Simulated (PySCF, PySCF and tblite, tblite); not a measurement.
# C6H10F2: a path driven as ring inversion, and NMR exchange, part 2 of 3

PySCF and tblite. Atoms count from 0.

## Step 12: Saddle search, leg 4

The job: settings as JSON, then the geometry in Å.

```
{"job": {"xc": "GFN2-xTB", "basis": "xTB", "kind": "saddle"}, "charge": 0, "multiplicity": 1}
F      0.979470     0.356228     1.753457
C      1.047267     0.860955     0.473397
C     -0.297222     1.458239     0.080022
C     -1.405154     0.450796     0.381803
C     -1.107480    -1.004572    -0.036372
C      0.321944    -1.372665    -0.494191
C      1.355853    -0.248205    -0.525092
F      2.606410    -0.781772    -0.274712
H      1.856422     1.601424     0.485074
H     -0.482851     2.376424     0.638191
H     -0.263945     1.704228    -0.982153
H     -2.320809     0.784810    -0.107690
H     -1.585662     0.475073     1.456787
H     -1.795339    -1.284891    -0.833789
H     -1.345772    -1.638227     0.817897
H      0.723608    -2.132630     0.176906
H      0.276739    -1.815497    -1.489979
H      1.436520     0.210279    -1.519557
```

The program printed:

```text
step      E/eV     max force
  0    -746.10016   0.0659
  1    -746.08302   0.0984
  2    -746.07531   0.1814
  3    -746.08039   0.0429
  4    -746.07818   0.0521
  5    -746.07871   0.0581
  6    -746.08008   0.0150
  7    -746.08202   0.0444
  8    -746.08089   0.0075
  9    -746.08211   0.0161
 10    -746.08351   0.0175
 11    -746.08509   0.0112
 12    -746.08743   0.0283
 13    -746.08603   0.0083
 14    -746.08740   0.0124
 15    -746.08884   0.0143
 16    -746.09035   0.0109
 17    -746.09250   0.0206
 18    -746.09472   0.0228
 19    -746.09696   0.0239
 20    -746.09918   0.0229
 21    -746.10221   0.0228
 22    -746.10583   0.0657
 23    -746.10387   0.0112
 24    -746.10605   0.0242
 25    -746.10816   0.0267
 26    -746.11024   0.0166
 27    -746.11286   0.0454
 28    -746.11137   0.0093
 29    -746.11290   0.0169
 30    -746.11442   0.0191
 31    -746.11596   0.0123
 32    -746.11806   0.0301
 33    -746.11682   0.0083
 34    -746.11803   0.0125
 35    -746.11925   0.0137
 36    -746.12049   0.0093
 37    -746.12223   0.0201
 38    -746.12402   0.0215
 39    -746.12583   0.0206
 40    -746.12831   0.0322
 41    -746.13086   0.0197
 42    -746.13373   0.0584
 43    -746.13222   0.0093
 44    -746.13393   0.0202
 45    -746.13548   0.0226
 46    -746.13681   0.0132
 47    -746.13794   0.0375
 48    -746.13741   0.0054
 49    -746.13803   0.0124
 50    -746.13841   0.0139
 51    -746.13853   0.0049
 52    -746.13854   0.0000
lowest wavenumbers (cm-1): -205.8 58.1 181.5 249.3 331.0 351.9
```

Point group C1; 1 imaginary mode, 206i cm⁻¹, carried by C3, H12, H11, C2. It was not shown to link both ends.

## Step 13: Saddle search, leg 4

The job: settings as JSON, then the geometry in Å.

```
{"job": {"xc": "GFN2-xTB", "basis": "xTB", "kind": "saddle"}, "charge": 0, "multiplicity": 1}
F      0.957684     0.350009     1.759719
C      1.041733     0.854439     0.481156
C     -0.295907     1.455886     0.071647
C     -1.415599     0.457000     0.361480
C     -1.088759    -1.014255     0.023702
C      0.306111    -1.357228    -0.547434
C      1.365793    -0.253681    -0.514220
F      2.597516    -0.808863    -0.221396
H      1.851136     1.594370     0.501839
H     -0.479869     2.377863     0.623942
H     -0.249205     1.698657    -0.990518
H     -2.309339     0.771206    -0.178749
H     -1.643711     0.520903     1.426044
H     -1.830481    -1.378437    -0.687977
H     -1.217442    -1.593461     0.937951
H      0.713939    -2.188974     0.029044
H      0.203581    -1.701110    -1.577436
H      1.492819     0.215676    -1.498795
```

The program printed:

```text
step      E/eV     max force
  0    -746.07527   0.0251
  1    -746.07681   0.0539
  2    -746.07619   0.0117
  3    -746.07692   0.0253
  4    -746.07774   0.0292
  5    -746.07874   0.0282
  6    -746.08052   0.0275
  7    -746.08296   0.0753
  8    -746.08167   0.0093
  9    -746.08337   0.0244
 10    -746.08535   0.0274
 11    -746.08762   0.0174
 12    -746.09083   0.0459
 13    -746.08895   0.0099
 14    -746.09087   0.0174
 15    -746.09286   0.0204
 16    -746.09491   0.0134
 17    -746.09770   0.0301
 18    -746.10048   0.0328
 19    -746.10318   0.0338
 20    -746.10576   0.0341
 21    -746.10831   0.0210
 22    -746.11133   0.0594
 23    -746.10967   0.0102
 24    -746.11147   0.0213
 25    -746.11324   0.0239
 26    -746.11504   0.0147
 27    -746.11744   0.0400
 28    -746.11605   0.0083
 29    -746.11744   0.0159
 30    -746.11885   0.0171
 31    -746.12029   0.0114
 32    -746.12230   0.0256
 33    -746.12437   0.0278
 34    -746.12648   0.0261
 35    -746.12930   0.0413
 36    -746.13223   0.0250
 37    -746.13500   0.0744
 38    -746.13369   0.0105
 39    -746.13541   0.0242
 40    -746.13684   0.0284
 41    -746.13792   0.0149
 42    -746.13834   0.0456
 43    -746.13831   0.0049
 44    -746.13851   0.0147
 45    -746.13854   0.0010
lowest wavenumbers (cm-1): -205.8 58.1 181.4 249.3 330.9 351.9
```

Point group C1; 1 imaginary mode, 206i cm⁻¹, carried by C3, H12, H11, C2. It was not shown to link both ends.

## Step 14: Shieldings, start: PBE0/pcSseg-1

The job: settings as JSON, then the geometry in Å.

```
{"job": {"kind": "nmr", "xc": "PBE0", "basis": "pcSseg-1", "pop": false}, "charge": 0, "multiplicity": 1}
F      1.727514     2.041697     0.563279
C      0.837056     1.168423    -0.026795
C     -0.491647     1.179657     0.715555
C     -1.466208     0.236716     0.014793
C     -0.894504    -1.177746    -0.037594
C      0.458743    -1.196086    -0.747919
C      1.430338    -0.241564    -0.059006
F      1.653488    -0.682639     1.229746
H      0.715329     1.520909    -1.060326
H     -0.318150     0.851185     1.741885
H     -0.882554     2.197800     0.742140
H     -1.653208     0.595192    -1.000714
H     -2.416743     0.231454     0.549621
H     -1.586640    -1.843267    -0.555514
H     -0.762611    -1.551200     0.979424
H      0.877698    -2.203161    -0.726350
H      0.348926    -0.889569    -1.789293
H      2.414413    -0.231485    -0.544590
```

The program printed:

```text
coarse grid: 14888 points
cycle   1  E = -433.6926870199  dE =  9.542e-01  |g| = 6.694e-01  |ddm| = 3.614e+00
cycle   2  E = -433.6341350950  dE =  5.855e-02  |g| = 9.375e-01  |ddm| = 1.174e+00
cycle   3  E = -433.7728976044  dE = -1.388e-01  |g| = 7.594e-02  |ddm| = 7.064e-01
cycle   4  E = -433.7737468721  dE = -8.493e-04  |g| = 3.992e-02  |ddm| = 8.008e-02
cycle   5  E = -433.7741037616  dE = -3.569e-04  |g| = 5.001e-03  |ddm| = 3.753e-02
cycle   6  E = -433.7741087279  dE = -4.966e-06  |g| = 1.403e-03  |ddm| = 5.549e-03
final grid: 144176 points
cycle   7  E = -433.8376726277  dE = -6.434e-05  |g| = 9.918e-03  |ddm| = 4.003e-02
cycle   8  E = -433.8376540917  dE =  1.854e-05  |g| = 1.408e-02  |ddm| = 1.977e-02
cycle   9  E = -433.8376953385  dE = -4.125e-05  |g| = 1.175e-03  |ddm| = 1.115e-02
cycle  10  E = -433.8376955546  dE = -2.162e-07  |g| = 3.791e-04  |ddm| = 1.216e-03
cycle  11  E = -433.8376955782  dE = -2.358e-08  |g| = 5.984e-05  |ddm| = 2.961e-04
cycle  12  E = -433.8376955789  dE = -7.013e-10  |g| = 1.944e-05  |ddm| = 6.845e-05
converged SCF energy = -433.8376955789

GIAO shielding tensors (ppm)
atom      isotropic    diamagn.    paramagn.     s11        s22        s33       span
  0 F      380.081     470.715     -90.634    341.233    375.588    423.421     82.188
  1 C       90.669     244.160    -153.492     60.144     75.669    136.194     76.050
  2 C      156.593     247.013     -90.420    142.525    153.893    173.361     30.836
  3 C      159.323     247.677     -88.354    154.062    155.987    167.919     13.857
  4 C      164.114     246.759     -82.645    156.365    160.824    175.153     18.788
  5 C      152.828     249.113     -96.285    147.869    152.049    158.564     10.694
  6 C       94.758     243.257    -148.499     65.640     81.376    137.258     71.619
  7 F      404.689     475.037     -70.348    372.252    411.047    430.768     58.516
  8 H       27.294      30.414      -3.120     23.293     28.754     29.834      6.541
  9 H       29.523      29.958      -0.435     26.837     28.104     33.626      6.789
 10 H       29.760      29.162       0.598     24.865     28.008     36.407     11.542
 11 H       30.564      30.569      -0.005     26.521     28.736     36.437      9.916
 12 H       29.876      29.285       0.590     24.731     27.661     37.235     12.504
 13 H       30.294      29.436       0.857     25.075     28.070     37.736     12.661
 14 H       30.002      30.289      -0.287     26.448     28.223     35.335      8.887
 15 H       29.561      29.399       0.162     24.927     27.338     36.419     11.493
 16 H       30.542      30.835      -0.294     27.293     28.046     36.286      8.993
 17 H       26.530      29.190      -2.660     23.553     25.293     30.743      7.190
```

It took 27 s on 1 thread of Intel Xeon Platinum 8488C, shared host; peak memory 0.85 GiB.

This run: HOMO -8.58 eV, LUMO 1.15 eV; dipole 2.95 D.

## Step 15: Shieldings, saddle of leg 4: PBE0/pcSseg-1

The job: settings as JSON, then the geometry in Å.

```
{"job": {"kind": "nmr", "xc": "PBE0", "basis": "pcSseg-1", "pop": false}, "charge": 0, "multiplicity": 1}
F      1.753016     0.518844     1.442013
C      1.178852     0.882462     0.235394
C     -0.243026     1.390026     0.504044
C     -1.427984     0.466845     0.135802
C     -1.131245    -1.004855    -0.227890
C      0.327544    -1.413979    -0.060980
C      1.191977    -0.332401    -0.684552
F      2.487458    -0.765535    -0.870100
H      1.825165     1.676980    -0.156453
H     -0.278419     1.610695     1.572326
H     -0.372524     2.337756    -0.019095
H     -1.951300     0.917050    -0.708787
H     -2.125279     0.484543     0.973597
H     -1.409441    -1.169609    -1.271158
H     -1.753761    -1.663999     0.377540
H      0.594796    -1.516794     0.991711
H      0.510747    -2.369159    -0.554203
H      0.823423    -0.048870    -1.679208
```

The program printed:

```text
coarse grid: 14888 points
cycle   1  E = -433.6759134106  dE =  9.340e-01  |g| = 6.688e-01  |ddm| = 3.625e+00
cycle   2  E = -433.6178632073  dE =  5.805e-02  |g| = 9.377e-01  |ddm| = 1.173e+00
cycle   3  E = -433.7552299626  dE = -1.374e-01  |g| = 7.667e-02  |ddm| = 7.049e-01
cycle   4  E = -433.7561265356  dE = -8.966e-04  |g| = 3.938e-02  |ddm| = 8.136e-02
cycle   5  E = -433.7564779212  dE = -3.514e-04  |g| = 5.034e-03  |ddm| = 3.774e-02
cycle   6  E = -433.7564830507  dE = -5.129e-06  |g| = 1.468e-03  |ddm| = 5.916e-03
final grid: 144176 points
cycle   7  E = -433.8198251102  dE = -5.455e-05  |g| = 9.654e-03  |ddm| = 3.399e-02
cycle   8  E = -433.8198074965  dE =  1.761e-05  |g| = 1.370e-02  |ddm| = 1.937e-02
cycle   9  E = -433.8198465991  dE = -3.910e-05  |g| = 1.174e-03  |ddm| = 1.120e-02
cycle  10  E = -433.8198468167  dE = -2.176e-07  |g| = 3.360e-04  |ddm| = 1.186e-03
cycle  11  E = -433.8198468348  dE = -1.818e-08  |g| = 5.772e-05  |ddm| = 2.622e-04
cycle  12  E = -433.8198468355  dE = -6.239e-10  |g| = 2.262e-05  |ddm| = 6.779e-05
converged SCF energy = -433.8198468355

GIAO shielding tensors (ppm)
atom      isotropic    diamagn.    paramagn.     s11        s22        s33       span
  0 F      382.574     473.830     -91.256    330.653    385.870    431.201    100.547
  1 C       95.424     242.936    -147.512     66.459     83.295    136.518     70.059
  2 C      156.455     246.331     -89.877    135.923    154.980    178.461     42.539
  3 C      173.289     244.266     -70.977    158.664    178.965    182.238     23.574
  4 C      163.475     245.890     -82.415    146.189    171.579    172.656     26.467
  5 C      162.284     247.294     -85.010    148.430    163.681    174.740     26.310
  6 C       91.177     244.283    -153.106     57.846     74.834    140.850     83.004
  7 F      387.091     470.163     -83.072    354.364    376.984    429.925     75.560
  8 H       26.557      29.091      -2.534     23.257     25.621     30.792      7.535
  9 H       29.412      29.324       0.088     24.697     28.823     34.714     10.017
 10 H       29.517      29.447       0.069     24.051     28.745     35.754     11.703
 11 H       30.352      29.776       0.576     24.489     29.242     37.325     12.835
 12 H       29.967      29.277       0.689     24.171     28.843     36.886     12.715
 13 H       29.932      30.016      -0.084     24.477     28.993     36.326     11.849
 14 H       29.694      29.229       0.464     24.356     28.125     36.599     12.243
 15 H       29.337      30.059      -0.721     25.910     28.874     33.229      7.319
 16 H       30.067      29.301       0.766     25.368     28.214     36.618     11.251
 17 H       27.185      30.661      -3.476     23.046     28.604     29.905      6.859
```

It took 26 s on 1 thread of Intel Xeon Platinum 8488C, shared host; peak memory 0.86 GiB.

Key values: HOMO -8.56 eV, LUMO 0.91 eV; dipole 3.11 D.

(Continued in part 3 of 3.)
